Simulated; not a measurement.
# RaTe (P6_3/mmc, relaxed from a wurtzite start): how the settings move a single-point run

Aim: see which settings change the result for RaTe (P6_3/mmc, relaxed from a wurtzite start), by how much, and at what cost.

Program: an electronic-structure code. Level of theory: reference: DFT PBE, scalar-relativistic, plane waves, PAW. These are calculated values, not measurements.

4 further runs of the same task are left out: 4 that didn't finish.

## (1) Starting point

It takes space group P6_3/mmc (No. 194, hexagonal). The conventional cell has a = 6.133 Å, b = 6.133 Å, c = 7.216 Å, α = 90.00°, β = 90.00°, γ = 120.00°. Around Ra (site symmetry -6m2) lie 5 Te at 3.54 to 3.61 Å. Te (site symmetry -6m2) is surrounded by 5 Ra at 3.54 to 3.61 Å.

As a file:

```cif
data_structure
_symmetry_space_group_name_H-M 'P6_3/mmc'
_symmetry_Int_Tables_number 194
_cell_length_a 6.1329
_cell_length_b 6.1329
_cell_length_c 7.2157
_cell_angle_alpha 90.000
_cell_angle_beta 90.000
_cell_angle_gamma 120.000
_cell_volume 235.04
loop_
_atom_site_label
_atom_site_type_symbol
_atom_site_symmetry_multiplicity
_atom_site_Wyckoff_symbol
_atom_site_fract_x
_atom_site_fract_y
_atom_site_fract_z
_atom_site_occupancy
Ra1 Ra 2 c 0.66667 0.33333 0.75000 1
Te1 Te 2 d 0.66667 0.33333 0.25000 1
```

## (2) Reference

File input.yaml:

```yaml
crystal:
  lattice:
    - [6.1329459083, 0.0, 0.0]
    - [-3.0664729542, 5.3112869566, 0.0]
    - [0.0, 0.0, 7.215653128]
  atoms:
    - { symbol: Ra, position: [0.6666666667, 0.3333333333, 0.0624728152] }
    - { symbol: Ra, position: [0.3333333333, 0.6666666667, 0.5624728152] }
    - { symbol: Te, position: [0.6666666667, 0.3333333333, 0.5627271848] }
    - { symbol: Te, position: [0.3333333333, 0.6666666667, 0.0627271848] }
basis:
  ecutwfc: 600
  ecutrho_ratio: 5
kpoints:
  mp_grid: { grid: [4, 4, 4] }
  band_path:
    path:
      - [[0.0, 0.0, 0.0], [0.5, 0.0, 0.0], [0.33333333, 0.33333333, 0.0], [0.0, 0.0, 0.0], [0.0, 0.0, 0.5], [0.5, 0.0, 0.5], [0.33333333, 0.33333333, 0.5], [0.0, 0.0, 0.5]]
      - [[0.5, 0.0, 0.5], [0.5, 0.0, 0.0]]
      - [[0.33333333, 0.33333333, 0.5], [0.33333333, 0.33333333, 0.0]]
    npoints: 14
hamiltonian:
  xc: pbe
scf:
  occupations: { method: gaussian, width: 0.05 }
  n_extra_bands: 19
output:
  forces: true
  stress: true
  eigenvalues: true
  populations: true
  dos: { projected: true, de: 0.02, nscf_kmesh: { grid: [6, 6, 6] } }
  bader: true
  write_density: true
  write_potential: true
  elf: true
  volumetric_format: npy
```

The run is started by

```console
> dft run input.yaml --threads 2 --pin off --max-ram 3072MiB --backend cpu --events-out ev --progress --plain --runs-dir out
```

From the output:

```text
[...]
Basis set: ecut = 600 eV, 7841 PW (Γ), exchange–correlation on 120×120×144 points (8 copies of the dense FFT grid, shifted against one another)
[...]
k-points: 12 of 64 (time reversal used)
[...]
SCF iter   1: F=—  HF=-44685.024685 eV  |F-HF|=—  |Δ(HF+E_count)|=         —  Δρ=3.54e-2  dr2=6.10e0  ethr=3.10e-3  ⟨swp⟩=9.6  Hψ=3743  notcnv=0  defer=49
preconditioner: auto → Resta (q_TF=auto, 2.240 Å⁻¹)  ε∞=2.1  [insulator: Δε(μ)=1.408 eV  Ē_g=11.974 eV  σ=0.050 eV  W_gap=1.00  n_scr=52 (ndim 8)  ℏωp=12.8 eV  f_vac=0.142  D(μ)=0.00/eV (n_scr^D=0)  ε∞_Penn≈2.1]
SCF iter   2: F=—  HF=-44682.797858 eV  |F-HF|=—  |Δ(HF+E_count)|=    2.23e0  Δρ=1.18e-2  dr2=6.72e-1  ethr=3.10e-3  ⟨swp⟩=3.2  Hψ=1228  notcnv=0  defer=158
[...]
SCF iter   7: F=—  HF=-44682.604713 eV  |F-HF|=—  |Δ(HF+E_count)|=   4.02e-5  Δρ=1.72e-5  dr2=7.80e-7  ethr=1.96e-8  ⟨swp⟩=2.6  Hψ=1103  notcnv=0  defer=158
SCF iter   8: F=-44682.604720 eV  HF=-44682.604720 eV  |F-HF|=1.84e-7  |Δ(HF+E_count)|=   6.32e-6  Δρ=2.64e-6  dr2=2.01e-8  ethr=1.39e-10  ⟨swp⟩=25.8  Hψ=7099  notcnv=0
[...]
SCF converged after 8 iterations
Free energy (F): -44682.604720 eV
[...]
E sigma→0 (E₀):  -44682.604720 eV
Fermi energy:    5.916048 eV
[...]
  P = ⅓ Tr σ = 0.0001 GPa (0.001 kbar)
[...]
```

It took 2.6 min on 2 threads of Arm Neoverse V1, shared host; peak memory 1.9 GiB.

## (3) Variant: occupations.width 0.3, lower_state_search off

File input.yaml:

```yaml
crystal:
  lattice:
    - [6.132945908286, 2.886766719407e-11, 0.0]
    - [-3.066472954168, 5.311286956597, 0.0]
    - [0.0, 0.0, 7.215653128]
  atoms:
    - { symbol: Ra, position: [0.6666666666667, 0.3333333333333, 0.0624728152] }
    - { symbol: Ra, position: [0.3333333333333, 0.6666666666667, 0.5624728152] }
    - { symbol: Te, position: [0.6666666666667, 0.3333333333333, 0.5627271848] }
    - { symbol: Te, position: [0.3333333333333, 0.6666666666667, 0.0627271848] }
basis:
  ecutwfc: 600
  ecutrho_ratio: 5
kpoints:
  mp_grid: { grid: [4, 4, 4] }
hamiltonian:
  xc: pbe
scf:
  occupations: { method: gaussian, width: 0.3 }
  lower_state_search: "off"
output:
  forces: true
  stress: true
  write_density: true
  write_potential: true
  elf: true
  volumetric_format: npy
```

The run is started by

```console
> dft run input.yaml --threads 2 --pin off --max-ram 3072MiB --backend cpu --events-out ev --progress --plain --runs-dir out
```

The program printed:

```text
Warning: RAYON_NUM_THREADS=2 ignored (pool sized by the plan → 2); use --threads N
Engine: dft, aarch64-unknown-linux-gnu
Pseudopotentials: kind: paw
Pseudopotential: Ra, paw, valence charge 20, recommended cutoff 540 eV (normal), Ra.paw
Pseudopotential: Te, paw, valence charge 16, recommended cutoff 420 eV (normal), Te.paw
Functional definition: PBE
  parameter kappa = 0.804
  parameter beta = 0.06672455060314922
  exchange = pbe_x(kappa = kappa, mu = beta*pi^2/3)
  correlation = pbe_c(beta = beta)
Crystal: 4 atoms, lattice volume = 235.041 Å³
Basis set: ecut = 600 eV, 7841 PW (Γ), exchange–correlation on 120×120×144 points (8 copies of the dense FFT grid, shifted against one another)
Bands: 44, of which v1, the nominal top of the filled ones, is band 36 counted from 1 (35 counted from 0)
Symmetry: 12 space group operations
Space group: P63mc (ITA 186), of the structure as read, at distance tolerance 6.2e-5 Å
k-points: 12 of 64 (time reversal used)
Non-local potential: Ra, projectors of the file, l = 0: 3, l = 1: 3, l = 2: 3, l = 3: 3
Non-local potential: Te, projectors of the file, l = 0: 2, l = 1: 2, l = 2: 2, l = 3: 2
PAW form: soft (Blöchl's): semilocal exchange-correlation on the pseudo side does not see the compensation charge
PAW one-centre angular grid: Ra, 590 points (default); XC on 64 Gauss nodes
PAW one-centre angular grid: Te, 590 points (default); XC on 64 Gauss nodes
Initial density: superposition of atomic densities (chi_scale 0.1, normalization cell, long waves kept (reshape's long-wave potential 0.00 eV rms))
Initial wavefunctions: pseudopotential atomic-orbital guess
Functional: x = pbe(κ = 0.804, μ = 0.2195149727645171), c = pbe(β = 0.06672455060314922)
SCF iter   1: F=—  HF=-44685.022299 eV  |F-HF|=—  |Δ(HF+E_count)|=         —  Δρ=3.54e-2  dr2=6.10e0  ethr=3.10e-3  ⟨swp⟩=9.2  Hψ=2379  notcnv=0
preconditioner: auto → Resta (q_TF=auto, 2.240 Å⁻¹)  ε∞=2.5  [insulator: Δε(μ)=1.408 eV  Ē_g=10.500 eV  σ=0.300 eV  W_gap=1.00  n_scr=52 (ndim 8)  ℏωp=12.8 eV  f_vac=0.142  D(μ)=0.00/eV (n_scr^D=0)  ε∞_Penn≈2.5]
SCF iter   2: F=—  HF=-44682.850041 eV  |F-HF|=—  |Δ(HF+E_count)|=    2.17e0  Δρ=1.25e-2  dr2=7.84e-1  ethr=3.10e-3  ⟨swp⟩=3.0  Hψ=1072  notcnv=0  defer=27
SCF iter   3: F=—  HF=-44682.599306 eV  |F-HF|=—  |Δ(HF+E_count)|=   2.51e-1  Δρ=4.85e-3  dr2=1.28e-1  ethr=1.09e-3  ⟨swp⟩=2.8  Hψ=767  notcnv=0  defer=27
SCF iter   4: F=—  HF=-44682.596610 eV  |F-HF|=—  |Δ(HF+E_count)|=   2.70e-3  Δρ=1.06e-3  dr2=6.76e-3  ethr=1.77e-4  ⟨swp⟩=2.0  Hψ=667  notcnv=0  defer=27
SCF iter   5: F=—  HF=-44682.603083 eV  |F-HF|=—  |Δ(HF+E_count)|=   6.47e-3  Δρ=3.09e-4  dr2=4.87e-4  ethr=9.40e-6  ⟨swp⟩=2.0  Hψ=603  notcnv=0  defer=27
SCF iter   6: F=—  HF=-44682.604603 eV  |F-HF|=—  |Δ(HF+E_count)|=   1.52e-3  Δρ=9.46e-5  dr2=2.64e-5  ethr=6.76e-7  ⟨swp⟩=3.2  Hψ=1081  notcnv=0  defer=27
SCF iter   7: F=—  HF=-44682.604707 eV  |F-HF|=—  |Δ(HF+E_count)|=   1.04e-4  Δρ=2.42e-5  dr2=1.55e-6  ethr=3.66e-8  ⟨swp⟩=2.7  Hψ=970  notcnv=0  defer=27
SCF iter   8: F=-44682.604720 eV  HF=-44682.604719 eV  |F-HF|=4.10e-7  |Δ(HF+E_count)|=   1.24e-5  Δρ=3.78e-6  dr2=4.14e-8  ethr=1.39e-10  ⟨swp⟩=20.0  Hψ=5398  notcnv=0
SCF 1 converged in 8 iterations: F = -44682.604720 eV  dr2 = 4.14e-8
SCF converged after 8 iterations
Free energy (F): -44682.604720 eV
Harris-Foulkes:  -44682.604719 eV  (|F-HF|=4.10e-7)
Internal energy: -44682.604720 eV  (E = F + TS)
E sigma→0 (E₀):  -44682.604720 eV
Entropy (-TS):   -0.000000 eV (-0.000 meV/atom)
Fermi energy:    5.918286 eV
--- Per-component energies (eV) ---
  E_band       = -1895.721121
  E_kinetic    = 1010.636301
  E_local      = -10771.353773  (includes V_loc(G=0)·N_el)
  E_nonlocal   = 350.761725
  E_hartree    = 4859.444131
  E_xc         = -1445.770604
  E_vxc        = -598.306277  (∫ρ·V_xc dr)
  E_paw        = -32182.762784  (= ΣΔE_a)
  E_vpaw       = -1606.340666  (= ΣTr[D̂ρ^β])
  E_aug_tail   = 0.000519  (compensation charges beyond the density's cutoff)
  E_ewald      = -6503.560235
  E_smearing   = -0.000000  (= −TS)
  E_closure    = -0.000000  (closes the sum)
  Σ components = -44682.604720   (vs F -44682.604720, Δ=0.00e0)
--- Forces (eV/Å), atoms counted from 1 ---
  atom   1  Ra     0.00000000    -0.00000000     0.00336389
  atom   2  Ra    -0.00000000     0.00000000     0.00336389
  atom   3  Te     0.00000000    -0.00000000    -0.00336009
  atom   4  Te    -0.00000000     0.00000000    -0.00336009
  max |Σ_I F_I| component: 7.60e-6 eV/Å
--- Stress (GPa, compression-positive) ---
        0.029740       0.000000       0.000000
        0.000000       0.029740       0.000000
        0.000000       0.000000      -0.059315
  P = ⅓ Tr σ = 0.0001 GPa (0.001 kbar)
--- Band table (eV; the first three rows and the last of 12) ---
  k-point 0: bands = ["-58.1846", "-58.1846", "-58.1846", "-58.1846", "-58.1802", "-58.1802", "-58.1802", "-58.1802", "-58.1708", "-58.1708", "-29.8525", "-29.8523", "-29.8486", "-29.8486", "-29.8486", "-29.8486", "-29.8447", "-29.8447", "-29.8446", "-29.8446", "-24.1497", "-24.1411", "-6.0431", "-5.9735", "-5.9735", "-5.8880", "-5.8880", "-5.8220", "-4.3292", "-4.1739", "4.0922", "4.0922", "4.1293", "4.1293", "4.3155", "4.8981", "6.9340", "7.9931", "7.9931", "8.8314", "8.9339", "9.7987", "9.7987", "10.4778"]
  k-point 1: bands = ["-58.1846", "-58.1846", "-58.1846", "-58.1846", "-58.1802", "-58.1802", "-58.1802", "-58.1802", "-58.1708", "-58.1708", "-29.8525", "-29.8523", "-29.8486", "-29.8486", "-29.8486", "-29.8486", "-29.8447", "-29.8447", "-29.8446", "-29.8446", "-24.1485", "-24.1424", "-6.0807", "-5.9608", "-5.9608", "-5.9396", "-5.9003", "-5.9003", "-4.1467", "-4.0527", "3.9200", "4.0623", "4.0623", "4.0834", "4.0834", "4.1899", "7.3354", "8.4119", "8.4119", "8.5752", "10.0390", "10.0390", "10.0530", "10.5260"]
  k-point 2: bands = ["-58.1846", "-58.1846", "-58.1846", "-58.1846", "-58.1802", "-58.1802", "-58.1802", "-58.1802", "-58.1708", "-58.1708", "-29.8524", "-29.8524", "-29.8486", "-29.8486", "-29.8486", "-29.8486", "-29.8446", "-29.8446", "-29.8446", "-29.8446", "-24.1455", "-24.1455", "-6.0774", "-6.0774", "-5.9303", "-5.9303", "-5.9303", "-5.9303", "-3.9545", "-3.9545", "3.6282", "3.6282", "4.0366", "4.0366", "4.0366", "4.0366", "7.9112", "7.9112", "9.4938", "9.4938", "9.4938", "9.4938", "10.5126", "10.5126"]
  k-point 11: bands = ["-58.1846", "-58.1846", "-58.1846", "-58.1846", "-58.1802", "-58.1802", "-58.1802", "-58.1802", "-58.1708", "-58.1708", "-29.8523", "-29.8523", "-29.8486", "-29.8486", "-29.8486", "-29.8486", "-29.8446", "-29.8446", "-29.8446", "-29.8446", "-24.1450", "-24.1450", "-6.3186", "-6.3186", "-5.9552", "-5.9552", "-5.8359", "-5.8359", "-3.6645", "-3.6645", "3.2530", "3.2530", "4.1627", "4.1627", "4.3573", "4.3573", "8.1008", "8.1008", "9.1854", "9.1854", "9.6887", "9.6887", "10.1054", "10.1054"]
```

Run time: 15 s. Hardware: 2 threads of Arm Neoverse V1, shared host; peak memory 0.95 GiB.

Changing the smearing and search for lower states hardly moves the energy: 0.0 meV/atom.

## (4) Changing settings: symmetry.detect false, ecutwfc 14.7 Ry, occupations.method cold, occupations.width 0.001

File input.yaml:

```yaml
crystal:
  lattice:
    - [6.132945908286, 2.886766719407e-11, 0.0]
    - [-3.066472954168, 5.311286956597, 0.0]
    - [0.0, 0.0, 7.215653128]
  atoms:
    - { symbol: Ra, position: [0.6666666666667, 0.3333333333333, 0.0624728152] }
    - { symbol: Ra, position: [0.3333333333333, 0.6666666666667, 0.5624728152] }
    - { symbol: Te, position: [0.6666666666667, 0.3333333333333, 0.5627271848] }
    - { symbol: Te, position: [0.3333333333333, 0.6666666666667, 0.0627271848] }
  symmetry: { detect: false }
basis:
  ecutwfc: "14.7 Ry"
  ecutrho_ratio: 5
kpoints:
  mp_grid: { grid: [4, 4, 4] }
hamiltonian:
  xc: pbe
scf:
  occupations: { method: cold, width: 0.001 }
output:
  forces: true
  stress: true
```

The run is started by

```console
> dft run input.yaml --threads 2 --pin off --max-ram 3072MiB --backend cpu --events-out ev --progress --plain --runs-dir out
```

The program printed:

```text
Warning: basis.ecutwfc = 200.00368890801178 eV is below the records' recommended 540 eV, and the density's cutoff is lower with it unless basis.ecutrho_ratio is high enough to keep the records' density cutoff: compare with a run at a higher cutoff
Warning: basis.ecutrho_ratio = 5 (ecutrho = 1000.0184445400589 eV) is below the records' recommended 2700 eV
Warning: RAYON_NUM_THREADS=2 ignored (pool sized by the plan → 2); use --threads N
[... 9 set-up lines as earlier in the session ...]
Crystal: 4 atoms, lattice volume = 235.041 Å³
Basis set: ecut = 200.00368890801178 eV, 1475 PW (Γ), exchange–correlation on 64×64×80 points (8 copies of the dense FFT grid, shifted against one another)
Bands: 41, of which v1, the nominal top of the filled ones, is band 36 counted from 1 (35 counted from 0)
Symmetry: 1 space group operations
k-points: 36 of 64 (time reversal used)
[... 8 set-up lines as earlier in the session ...]
SCF iter   1: F=—  HF=-44608.791936 eV  |F-HF|=—  |Δ(HF+E_count)|=         —  Δρ=1.00e-1  dr2=1.16e1  ethr=3.10e-3  ⟨swp⟩=7.7  Hψ=5735  notcnv=0
preconditioner: auto → Resta (q_TF=auto, 2.240 Å⁻¹)  ε∞=2.6  [insulator: Δε(μ)=1.488 eV  Ē_g=10.154 eV  σ=0.001 eV  W_gap=1.00  n_scr=52 (ndim 8)  ℏωp=12.8 eV  f_vac=0.297  D(μ)=0.00/eV (n_scr^D=0)  ε∞_Penn≈2.6  vacuum switching on, ρ_ref=7.5e-3 e/Å³]
SCF iter   2: F=—  HF=-44602.636996 eV  |F-HF|=—  |Δ(HF+E_count)|=    6.15e0  S|Δr|=    0.00e0  Δρ=4.62e-2  dr2=1.99e0  ethr=3.10e-3  ⟨swp⟩=3.0  Hψ=3317  notcnv=0  defer=36
SCF iter   3: F=—  HF=-44601.882857 eV  |F-HF|=—  |Δ(HF+E_count)|=   7.54e-1  S|Δr|=    0.00e0  Δρ=8.78e-3  dr2=9.31e-2  ethr=2.77e-3  ⟨swp⟩=2.0  Hψ=2878  notcnv=0  defer=36
SCF iter   4: F=—  HF=-44602.107478 eV  |F-HF|=—  |Δ(HF+E_count)|=   2.25e-1  S|Δr|=    0.00e0  Δρ=1.81e-3  dr2=5.47e-3  ethr=1.29e-4  ⟨swp⟩=3.2  Hψ=2217  notcnv=0  defer=36
SCF iter   5: F=—  HF=-44602.187201 eV  |F-HF|=—  |Δ(HF+E_count)|=   7.97e-2  S|Δr|=    0.00e0  Δρ=5.40e-4  dr2=9.49e-4  ethr=7.60e-6  ⟨swp⟩=4.0  Hψ=2473  notcnv=0  defer=36
SCF iter   6: F=—  HF=-44602.205465 eV  |F-HF|=—  |Δ(HF+E_count)|=   1.83e-2  S|Δr|=    0.00e0  Δρ=1.59e-4  dr2=1.49e-4  ethr=1.32e-6  ⟨swp⟩=4.4  Hψ=2450  notcnv=0  defer=38
SCF iter   7: F=—  HF=-44602.207864 eV  |F-HF|=—  |Δ(HF+E_count)|=   2.40e-3  S|Δr|=    0.00e0  Δρ=3.58e-5  dr2=8.16e-6  ethr=2.06e-7  ⟨swp⟩=4.2  Hψ=2133  notcnv=0  defer=38
SCF iter   8: F=-44602.207900 eV  HF=-44602.207898 eV  |F-HF|=2.24e-6  |Δ(HF+E_count)|=   3.35e-5  S|Δr|=    0.00e0  Δρ=5.02e-6  dr2=1.09e-7  ethr=3.26e-10  ⟨swp⟩=3.4  Hψ=5389  notcnv=0
SCF 1 converged in 8 iterations: F = -44602.207900 eV  dr2 = 1.09e-7
SCF converged after 8 iterations
Stability not checked: this state was not tested for a lower state beside it, because cold or Methfessel-Paxton smearing, or corrected tetrahedra, fill the levels in a way that the test cannot read (fill_not_monotonic; see scf.lower_state_search)
Free energy (F): -44602.207900 eV
Harris-Foulkes:  -44602.207898 eV  (|F-HF|=2.24e-6)
Internal energy: -44602.207900 eV  (E = F + TS)
E sigma→0 (E₀):  -44602.207900 eV
Fermi energy:    5.863299 eV
Step filling:    the computed levels leave a gap of 1.9397 eV = 1939.7 smearing widths at the electron count; against every level under it full and every level over it empty, smearing changes F+E_penalty+E_count by +0.00e0 meV and its σ→0 estimate by +0.00e0 meV
--- Per-component energies (eV) ---
  E_band       = -1974.605313
  E_kinetic    = 1177.353854
  E_local      = -10729.152142  (includes V_loc(G=0)·N_el)
  E_nonlocal   = 298.155376
  E_hartree    = 4722.574027
  E_xc         = -1477.979303
  E_vxc        = -637.022030  (∫ρ·V_xc dr)
  E_paw        = -32101.305417  (= ΣΔE_a)
  E_vpaw       = -1540.786438  (= ΣTr[D̂ρ^β])
  E_aug_tail   = 11.705940  (compensation charges beyond the density's cutoff)
  E_ewald      = -6503.560235
  E_smearing   = -0.000000  (= −TS)
  E_closure    = -0.000000  (closes the sum)
  Σ components = -44602.207900   (vs F -44602.207900, Δ=0.00e0)
--- Forces (eV/Å), atoms counted from 1 ---
  atom   1  Ra    -0.00003498     0.00000890     0.01003723
  atom   2  Ra     0.00003581    -0.00000307     0.00994368
  atom   3  Te    -0.00011282     0.00004555    -0.00987416
  atom   4  Te     0.00011316    -0.00005036    -0.01009456
  max |Σ_I F_I| component: 1.22e-5 eV/Å
--- Stress (GPa, compression-positive) ---
        0.415227      -0.000101      -0.000000
       -0.000101       0.415144      -0.000000
       -0.000000      -0.000000      -0.290209
  P = ⅓ Tr σ = 0.1801 GPa (1.801 kbar)
```

Wall time 6.7 s (2 threads of Arm Neoverse V1, shared host); peak memory 0.41 GiB.

Changing the use of symmetry, cutoff and smearing moves the energy by +20.10 eV/atom (σ→0 values), and the gap on the mesh goes from 2.04 to 1.94 eV. The log warns that the cutoff is under what these potentials recommend, so the shift holds truncation error. The variant is not converged in its settings.

## (5) All runs together

| run | ending | energy change | pressure (GPa) | gap (eV) | force (eV/Å) | cycles | time |
| --- | --- | --- | --- | --- | --- | --- | --- |
| reference | converged | 0 | 0.0 | 2.04 | 0.00 | 8 | 2.6 min |
| 1: occupations.width 0.3, lower_state_search off | converged | 0.0 meV/atom (σ→0) | 0.0 | 2.04 | 0.00 | 8 | 15 s |
| 2: symmetry.detect false, ecutwfc 14.7 Ry, occupations.method cold, occupations.width 0.001 | converged | +20.10 eV/atom (σ→0) | 0.2 | 1.94 | 0.01 | 8 | 6.7 s |

Times don't compare one to one where runs were asked for different outputs or read a saved state (see the inputs); cycles may leave out searches for a lower state.

Residual by cycle in the longest SCF loop of each run; runs are numbered as in the table. The quantity is the density residual dr2, in eV.

| cycle | reference | run 1 | run 2 |
| --- | --- | --- | --- |
| 1 | 6.1 | 6.1 | 11.6 |
| 2 | 0.672 | 0.784 | 1.99 |
| 3 | 0.117 | 0.128 | 0.0931 |
| 4 | 0.00488 | 0.00676 | 0.00547 |
| 5 | 3.3e-4 | 4.9e-4 | 9.5e-4 |
| 6 | 1.4e-5 | 2.6e-5 | 1.5e-4 |
| 7 | 7.8e-7 | 1.5e-6 | 8.2e-6 |
| 8 | 2.0e-8 | 4.1e-8 | 1.1e-7 |

Of the converged runs whose energies compare with the reference's, «symmetry.detect false, ecutwfc 14.7 Ry, occupations.method cold, occupations.width 0.001» moves the energy most (+20.10 eV/atom) and «occupations.width 0.3, lower_state_search off» least (0.0 meV/atom). Run 2 ran under the cutoff that the potentials recommend, as the log warns, so basis error is mixed into its values. The gap of the reference lacks spin-orbit coupling, though the cell holds Te and Ra.

The gaps are Kohn-Sham values of a semilocal functional, not quasiparticle or optical gaps. Such gaps usually fall short of the measured ones; spin-orbit coupling, left out here, narrows gaps with Te, so the two errors partly cancel.
